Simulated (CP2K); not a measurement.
# C7H14 (trans-1,2-dimethylcyclopentane): GFN1-xTB

Aim: the energy difference between two shapes of C7H14 (trans-1,2-dimethylcyclopentane) at GFN1-xTB, from 2 runs. 

The results are computed with CP2K 2026.2.

1 further run of the same task is left out (set aside as unsound or not needed).

## 1. The structure to begin with

C7H14: 21 atoms, total charge 0, spin state singlet. As SMILES, `CC1CCC[C@H]1C`. Geometry: relaxed at GFN2-xTB. This is one conformer, not always the lowest.

Some bond lengths: C1–C2 1.522 Å, C2–C3 1.532 Å, C3–C4 1.537 Å, C4–C5 1.538 Å, C2–C6 1.534 Å, C5–C6 1.533 Å, C6–C7 1.522 Å, C1–H8 1.088 Å, C1–H9 1.087 Å, C1–H10 1.088 Å, C2–H11 1.095 Å, C3–H12 1.090 Å, C3–H13 1.092 Å, C4–H14 1.090 Å, C4–H15 1.090 Å, C5–H16 1.089 Å. Some angles: C1–C2–C3 112.8°, C1–C2–C6 114.2°, C3–C2–C6 102.9°, C2–C3–C4 105.6°, C3–C4–C5 106.0°, C4–C5–C6 105.8°, C2–C6–C5 103.0°, C2–C6–C7 114.2°, C5–C6–C7 112.8°, C1–C2–H11 109.0°.

## 2. Energy and forces at GFN1-xTB

Input file calc.inp:

```
&GLOBAL
   PROJECT calc
   RUN_TYPE ENERGY_FORCE
   PRINT_LEVEL MEDIUM
&END GLOBAL
&FORCE_EVAL
   METHOD QUICKSTEP
   &DFT
      &QS
         METHOD XTB
         EPS_DEFAULT 1.0E-10
         &XTB
            GFN_TYPE 1
            CHECK_ATOMIC_CHARGES F
         &END XTB
      &END QS
      &POISSON
         PERIODIC NONE
         POISSON_SOLVER ANALYTIC
      &END POISSON
      &SCF
         SCF_GUESS ATOMIC
         EPS_SCF 1.0E-07
         MAX_SCF 50
         &OT
            MINIMIZER DIIS
            PRECONDITIONER FULL_SINGLE_INVERSE
         &END OT
         &OUTER_SCF
            EPS_SCF 1.0E-07
            MAX_SCF 5
         &END OUTER_SCF
      &END SCF
      &PRINT
         &MOMENTS
            PERIODIC F
            REFERENCE COM
            MAX_MOMENT 1
         &END MOMENTS
         &MO_CUBES
            NLUMO 1
            NHOMO -1
            WRITE_CUBE F
         &END MO_CUBES
         &HIRSHFELD OFF
         &END HIRSHFELD
      &END PRINT
   &END DFT
   &SUBSYS
      &CELL
         ABC 20.3 20.7 21.1
         PERIODIC NONE
      &END CELL
      &COORD
         C      1.223370    -1.660620    -0.628750
         C      0.039540    -0.742500    -0.363030
         C     -0.371260     0.069330    -1.595500
         C     -1.131840     1.289660    -1.052540
         C     -0.832220     1.338980     0.455120
         C      0.309700     0.343290     0.686820
         C      0.360970    -0.172530     2.117410
         H      0.989780    -2.356850    -1.431580
         H      1.473210    -2.236440     0.259220
         H      2.097070    -1.080940    -0.920820
         H     -0.811740    -1.344820    -0.027910
         H     -0.974770    -0.516830    -2.287790
         H      0.526970     0.391060    -2.125710
         H     -0.801510     2.201470    -1.549580
         H     -2.203140     1.191750    -1.227330
         H     -0.569690     2.342180     0.789070
         H     -1.706790     1.017580     1.023300
         H      1.263270     0.826100     0.447310
         H     -0.559480    -0.697330     2.366460
         H      0.483500     0.654570     2.813640
         H      1.195080    -0.857110     2.252170
      &END COORD
      &TOPOLOGY
         &CENTER_COORDINATES
         &END CENTER_COORDINATES
      &END TOPOLOGY
   &END SUBSYS
   &PRINT
      &FORCES ON
      &END FORCES
   &END PRINT
&END FORCE_EVAL
```

On the command line:

```
$ OMP_NUM_THREADS=1 cp2k.psmp calc.inp > calc.out
```

The program printed:

```text
CP2K| version string:                                       CP2K version 2026.2
[...]
 GLOBAL| Method name                                                        CP2K
[...]
 GLOBAL| Run type                                                   ENERGY_FORCE
[...]
                             - Atoms:                                         21
[...]
                             - Spherical basis functions:                     56
[...]
 Number of electrons:                                                         42
[...]
     1 OT DIIS     0.80E-01    0.0     0.00124994       -22.3870631660 -2.24E+01
[...]
     9 OT DIIS     0.80E-01    0.0     0.00000004       -22.3871928253 -9.75E-12
  *** SCF run converged in     9 steps ***
[...]
 TB_DIPOLE| Moment [Debye]          0.03229181      -0.03832617       0.02999319
 TB_DIPOLE| Derivative [a.u.]       0.00000000       0.00000000       0.00000000
[...]
 ENERGY| Total FORCE_EVAL ( QS ) energy [hartree]            -22.387192825256953
 FORCES| Atomic forces [hartree/bohr]
 FORCES|   Atom     x               y               z               |f|
 FORCES|      1  1.58544593E-03  4.41293477E-05 -6.76156086E-04   1.72417321E-03
 FORCES|      2 -1.47072136E-03 -1.02766803E-03  7.11594943E-04   1.93015291E-03
 FORCES|      3  9.57290730E-05 -1.99940698E-05 -1.12510915E-03   1.12935133E-03
 FORCES|      4  5.19511379E-04 -5.80761181E-04  5.11541172E-04   9.32121233E-04
 FORCES|      5 -6.27405743E-04  6.19305586E-04  5.10712713E-04   1.01882523E-03
 FORCES|      6  1.69542467E-03  6.93965331E-04 -5.28424633E-04   1.90664241E-03
 FORCES|      7 -1.02261825E-03 -6.37713123E-04  1.18868732E-03   1.69275033E-03
 FORCES|      8 -7.79126129E-04 -1.06898409E-03 -1.32575990E-03   1.87280640E-03
 FORCES|      9  1.67772576E-04 -8.62551724E-04  1.97967368E-03   2.16592959E-03
 FORCES|     10  1.88400729E-03  9.48538642E-04 -5.65812324E-04   2.18388475E-03
 FORCES|     11 -2.03857403E-03 -1.90370489E-03  2.85764752E-04   2.80384342E-03
 FORCES|     12 -1.52715807E-03 -9.60274803E-04 -6.91490199E-04   1.93196743E-03
 FORCES|     13  1.39766213E-03  1.24249081E-03 -1.57223801E-03   2.44318956E-03
[...]
```

Wall time 1.2 s (1 thread of Intel Xeon Platinum 8488C (Sapphire Rapids), shared host); peak memory 0.2 GiB.

## 3. The distorted shape at the same level

Input file molecule.inp:

```
&GLOBAL
   PROJECT_NAME molecule
   RUN_TYPE ENERGY_FORCE
   PRINT_LEVEL MEDIUM
&END GLOBAL

&FORCE_EVAL
   METHOD QS
   &DFT
      &QS
         METHOD XTB
         EPS_DEFAULT 1.0E-10
         &XTB
            GFN_TYPE 1
            CHECK_ATOMIC_CHARGES F
         &END XTB
      &END QS
      # no periodic images
      &POISSON
         PERIODIC NONE
         POISSON_SOLVER ANALYTIC
      &END POISSON
      &SCF
         SCF_GUESS ATOMIC
         EPS_SCF 1.0E-07
         MAX_SCF 50
         &OT
            MINIMIZER DIIS
            PRECONDITIONER FULL_SINGLE_INVERSE
         &END OT
         &OUTER_SCF
            EPS_SCF 1.0E-07
            MAX_SCF 5
         &END OUTER_SCF
      &END SCF
      # extra output
      &PRINT
         &MOMENTS
            PERIODIC F
            REFERENCE COM
            MAX_MOMENT 1
         &END MOMENTS
         &MO_CUBES
            NLUMO 1
            NHOMO -1
            WRITE_CUBE F
         &END MO_CUBES
         &HIRSHFELD OFF
         &END HIRSHFELD
      &END PRINT
   &END DFT
   # structure
   &SUBSYS
      &CELL
         ABC 20.3 20.7 21.1
         PERIODIC NONE
      &END CELL
      &COORD
         C      1.230007    -1.628541    -0.598995
         C      0.067778    -0.757138    -0.302549
         C     -0.349339     0.078266    -1.598536
         C     -1.137435     1.289724    -1.101634
         C     -0.822319     1.362163     0.423910
         C      0.302080     0.336196     0.661196
         C      0.322614    -0.148199     2.088797
         H      0.979919    -2.340812    -1.468426
         H      1.461613    -2.181811     0.276874
         H      2.106048    -1.078547    -0.948469
         H     -0.792568    -1.320738    -0.015589
         H     -0.965809    -0.553942    -2.314807
         H      0.540713     0.394514    -2.147689
         H     -0.794503     2.217420    -1.564786
         H     -2.207880     1.190749    -1.234047
         H     -0.568797     2.379628     0.802913
         H     -1.736487     0.970441     1.014587
         H      1.233202     0.838884     0.467933
         H     -0.572541    -0.697075     2.346713
         H      0.493021     0.703362     2.832816
         H      1.203550    -0.870349     2.234689
      &END COORD
      &TOPOLOGY
         &CENTER_COORDINATES
         &END CENTER_COORDINATES
      &END TOPOLOGY
   &END SUBSYS
   # extra output
   &PRINT
      &FORCES ON
      &END FORCES
   &END PRINT
&END FORCE_EVAL
```

On the command line:

```
$ OMP_NUM_THREADS=1 cp2k.psmp molecule.inp > molecule.out
```

The program printed:

```text
CP2K| version string:                                       CP2K version 2026.2
[...]
 GLOBAL| Method name                                                        CP2K
[...]
 GLOBAL| Run type                                                   ENERGY_FORCE
[...]
                             - Atoms:                                         21
[...]
                             - Spherical basis functions:                     56
[...]
 Number of electrons:                                                         42
[...]
     1 OT DIIS     0.80E-01    0.0     0.00185806       -22.3689451081 -2.24E+01
[...]
     9 OT DIIS     0.80E-01    0.0     0.00000009       -22.3691969039 -2.62E-11
  *** SCF run converged in     9 steps ***
[...]
 TB_DIPOLE| Moment [Debye]          0.09260020      -0.08977592       0.01447920
 TB_DIPOLE| Derivative [a.u.]       0.00000000       0.00000000       0.00000000
[...]
 ENERGY| Total FORCE_EVAL ( QS ) energy [hartree]            -22.369196903883189
 FORCES| Atomic forces [hartree/bohr]
 FORCES|   Atom     x               y               z               |f|
 FORCES|      1  5.45870623E-03 -2.37405961E-02 -4.17205283E-02   4.83116534E-02
 FORCES|      2 -1.74573726E-02  2.67381505E-02 -5.52615454E-02   6.38241878E-02
 FORCES|      3 -1.26103831E-02 -2.64225280E-02 -7.87177750E-03   3.03172662E-02
 FORCES|      4  1.13534085E-02  6.01175252E-03  2.05468780E-02   2.42325246E-02
 FORCES|      5 -2.67997985E-02 -1.06933701E-02  1.51152786E-02   3.25737473E-02
 FORCES|      6 -2.79169950E-03  2.65459610E-02  2.54609770E-02   3.68882499E-02
 FORCES|      7  3.58976765E-02 -2.82303733E-03  3.25435243E-02   4.85354890E-02
 FORCES|      8  4.59412546E-03  1.51728429E-02  2.63344025E-02   3.07379554E-02
 FORCES|      9  9.03278740E-03 -1.43495522E-02  1.26871926E-02   2.11770100E-02
 FORCES|     10 -2.77294588E-04  3.22538091E-03  4.71975654E-03   5.72329242E-03
 FORCES|     11 -1.36735409E-02 -1.37985309E-02  6.48460837E-03   2.04796319E-02
 FORCES|     12  1.24663369E-02  1.21014254E-02  1.58689715E-02   2.35303700E-02
 FORCES|     13  1.30788016E-03 -1.05589455E-04  1.93926599E-03   2.34146369E-03
[...]
```

Wall time 1.1 s (1 thread of Intel Xeon Platinum 8488C (Sapphire Rapids), shared host); peak memory 0.2 GiB.

## 4. Results

At GFN1-xTB:

| quantity | value |
| --- | --- |
| first shape: total energy | -22.38719 Eh |
| first shape: dipole moment (from atomic charges alone) | 0.06 D |
| first shape: HOMO energy | -12.38 eV |
| first shape: dispersion energy | -23.23 kJ/mol |
| first shape: largest force on an atom | 0.145 eV/Å |
| distorted shape: total energy | -22.36920 Eh |
| distorted shape: dipole moment (from atomic charges alone) | 0.13 D |
| distorted shape: HOMO energy | -12.35 eV |
| distorted shape: dispersion energy | -23.24 kJ/mol |
| distorted shape: largest force on an atom | 3.282 eV/Å |
| energy change with the atoms displaced | 0.490 eV |

With the atoms displaced the energy rises by 0.49 eV (11.3 kcal/mol). The first shape isn't relaxed at this level, so the change isn't measured from a minimum. The dipole (first shape) comes from point charges on the atoms alone, without atomic dipoles, so it is partial. The dipole (distorted shape) comes from point charges on the atoms alone, without atomic dipoles, so it is partial.
